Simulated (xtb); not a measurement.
# GeSi2NH9 (SMILES [SiH3][SiH2][NH][GeH3]): GFN2-xTB

Wanted: an optimisation with harmonic vibrations of GeSi2NH9. 

The results are computed with xtb 6.7.1.

12 further runs of the same task are left out: 12 set aside as unsound or not needed.

## 1. The structure to begin with

The species is GeSi2NH9 (13 atoms), meant as a singlet with charge 0. SMILES: `[SiH3][SiH2][NH][GeH3]`. The coordinates come from a PBE0-D4/def2-TZVP relaxation. This is one conformer, not always the lowest. The run starts from this shape.

Bond lengths: Si1–Si2 2.343 Å, Si2–N3 1.723 Å, N3–Ge4 1.841 Å, Si1–H5 1.488 Å, Si1–H6 1.489 Å, Si1–H7 1.491 Å, Si2–H8 1.489 Å, Si2–H9 1.496 Å, N3–H10 1.009 Å, Ge4–H11 1.543 Å, Ge4–H12 1.538 Å, Ge4–H13 1.534 Å. Some angles: Si1–Si2–N3 110.1°, Si2–N3–Ge4 126.9°, Si1–Si2–H8 110.6°, Si1–Si2–H9 108.2°, N3–Si2–H8 107.1°, N3–Si2–H9 114.2°, Si2–Si1–H5 111.1°, Si2–Si1–H6 111.0°, Si2–Si1–H7 109.7°, Si2–N3–H10 116.9°.

## 2. An optimisation with harmonic vibrations at GFN2-xTB

The input, start.xyz:

```xyz
13

Si    -0.38580000     2.53580000    -0.21370000
Si    -0.89520000     0.25880000    -0.00060000
N      0.49870000    -0.69510000    -0.34140000
Ge     0.90510000    -2.34800000     0.36000000
H      0.59540000     2.96420000     0.82000000
H     -1.61200000     3.37100000    -0.08550000
H      0.21370000     2.79420000    -1.55440000
H     -1.31080000    -0.05680000     1.39410000
H     -2.07110000    -0.04090000    -0.87580000
H      1.02770000    -0.45350000    -1.16630000
H      0.28930000    -3.49120000    -0.47310000
H      2.43540000    -2.49900000     0.36930000
H      0.33000000    -2.37430000     1.78200000
```

Run with:

```
$ xtb start.xyz --ohess vtight --gfn 2 > out.txt
```

The log of the run:

```text
* xtb version 6.7.1
[...]
          :  # basis functions                  43          :
[...]
          :  # electrons                        26          :
[...]
          :  Hamiltonian                  GFN2-xTB          :
[...]
          :  net charge                          0          :
          :  unpaired electrons                  0          :
[...]
   *** convergence criteria satisfied after 14 iterations ***
[...]
   *** GEOMETRY OPTIMIZATION CONVERGED AFTER 41 ITERATIONS ***
[...]
   *** convergence criteria satisfied after 3 iterations ***
[...]
         ::                     SUMMARY                     ::
         :::::::::::::::::::::::::::::::::::::::::::::::::::::
         :: total energy             -12.901829258492 Eh    ::
         :: gradient norm              0.000021635742 Eh/a0 ::
         :: HOMO-LUMO gap              4.333959795178 eV    ::
         ::.................................................::
         :: SCC energy               -13.013498370742 Eh    ::
         :: -> isotropic ES            0.028976544017 Eh    ::
         :: -> anisotropic ES          0.002124865442 Eh    ::
         :: -> anisotropic XC          0.003701785762 Eh    ::
         :: -> dispersion             -0.009097526469 Eh    ::
         :: repulsion energy           0.111669112250 Eh    ::
         :: add. restraining           0.000000000000 Eh    ::
         :: total charge               0.000000000000 e     ::
         :::::::::::::::::::::::::::::::::::::::::::::::::::::
[...]
        13        2.0000           -0.3659538              -9.9581 (HOMO)
        14                         -0.2066837              -5.6242 (LUMO)
[...]
     #   Z          covCN         q      C6AA      α(0)
     1  14 Si       3.698     0.360   100.701    19.220
     2  14 Si       3.709     0.419    99.134    19.066
     3   7 N        2.513    -0.418    30.926     8.259
     4  32 Ge       3.762     0.157   168.507    23.300
     5   1 H        0.918    -0.105     5.749     3.750
     6   1 H        0.918    -0.134     6.931     4.118
     7   1 H        0.917    -0.112     6.017     3.837
     8   1 H        0.916    -0.105     5.740     3.747
     9   1 H        0.914    -0.108     5.840     3.780
    10   1 H        0.862     0.144     1.439     1.879
    11   1 H        0.937    -0.037     3.792     3.045
    12   1 H        0.939    -0.031     3.651     2.987
    13   1 H        0.939    -0.030     3.640     2.983
[...]
molecular dipole:
                 x           y           z       tot (Debye)
 q only:       -0.092       0.195      -0.096
   full:        0.042      -0.060      -0.214       0.575
molecular quadrupole (traceless):
[...]
 projected vibrational frequencies (cm⁻¹)
eigval :       -0.00    -0.00    -0.00     0.00     0.00     0.00
eigval :       33.45    41.12    85.98   108.35   149.61   320.05
eigval :      376.78   435.69   475.16   476.47   527.06   540.40
eigval :      592.14   630.58   707.72   764.13   788.62   810.89
eigval :      814.33   824.68   840.18   850.52   900.17  1155.69
eigval :     1940.04  2015.72  2071.01  2095.39  2175.34  2205.82
eigval :     2231.13  2246.30  3447.32
 reduced masses (amu)
[...]
         ::                  THERMODYNAMIC                  ::
         :::::::::::::::::::::::::::::::::::::::::::::::::::::
         :: total free energy         -12.860102212369 Eh   ::
         ::.................................................::
         :: total energy              -12.901829258494 Eh   ::
         :: zero point energy           0.076723798876 Eh   ::
         :: G(RRHO) w/o ZPVE           -0.034996752751 Eh   ::
         :: G(RRHO) contrib.            0.041727046125 Eh   ::
         :::::::::::::::::::::::::::::::::::::::::::::::::::::
[...]
          | TOTAL ENERGY              -12.901829258494 Eh   |
          | TOTAL ENTHALPY            -12.814569844358 Eh   |
          | TOTAL FREE ENERGY         -12.860102212369 Eh   |
          | GRADIENT NORM               0.000021639085 Eh/α |
[...]
```

Standard error:

```text
normal termination of xtb
```

Run time: 0.86 s. Hardware: 1 thread of Intel Xeon Platinum 8488C (Sapphire Rapids), shared host.

## 3. What came out

Level: GFN2-xTB.

| quantity | value |
| --- | --- |
| total energy at the end | -12.90183 Eh |
| dipole moment | 0.57 D |
| HOMO energy | -9.96 eV |
| LUMO energy | -5.62 eV |
| HOMO–LUMO gap | 4.33 eV |
| dispersion energy | -23.89 kJ/mol |
| mean polarisability (D4 model) | 100.0 bohr³ |
| lowest harmonic wavenumber | 33 cm⁻¹ |
| highest harmonic wavenumber | 3447 cm⁻¹ |
| zero-point energy | 201.4 kJ/mol |

At the final geometry: Bond lengths: Si1–Si2 2.303 Å, Si2–N3 1.739 Å, N3–Ge4 1.811 Å, Si1–H5 1.466 Å, Si1–H6 1.464 Å, Si1–H7 1.469 Å, Si2–H8 1.470 Å, Si2–H9 1.479 Å, N3–H10 1.008 Å, Ge4–H11 1.504 Å, Ge4–H12 1.497 Å, Ge4–H13 1.492 Å. Some angles: Si1–Si2–N3 106.9°, Si2–N3–Ge4 125.7°, Si1–Si2–H8 115.6°, Si1–Si2–H9 113.9°, N3–Si2–H8 104.4°, N3–Si2–H9 110.4°, Si2–Si1–H5 114.7°, Si2–Si1–H6 110.0°, Si2–Si1–H7 113.8°, Si2–N3–H10 115.6°. All 33 modes are real, so the shape is a minimum at this level.
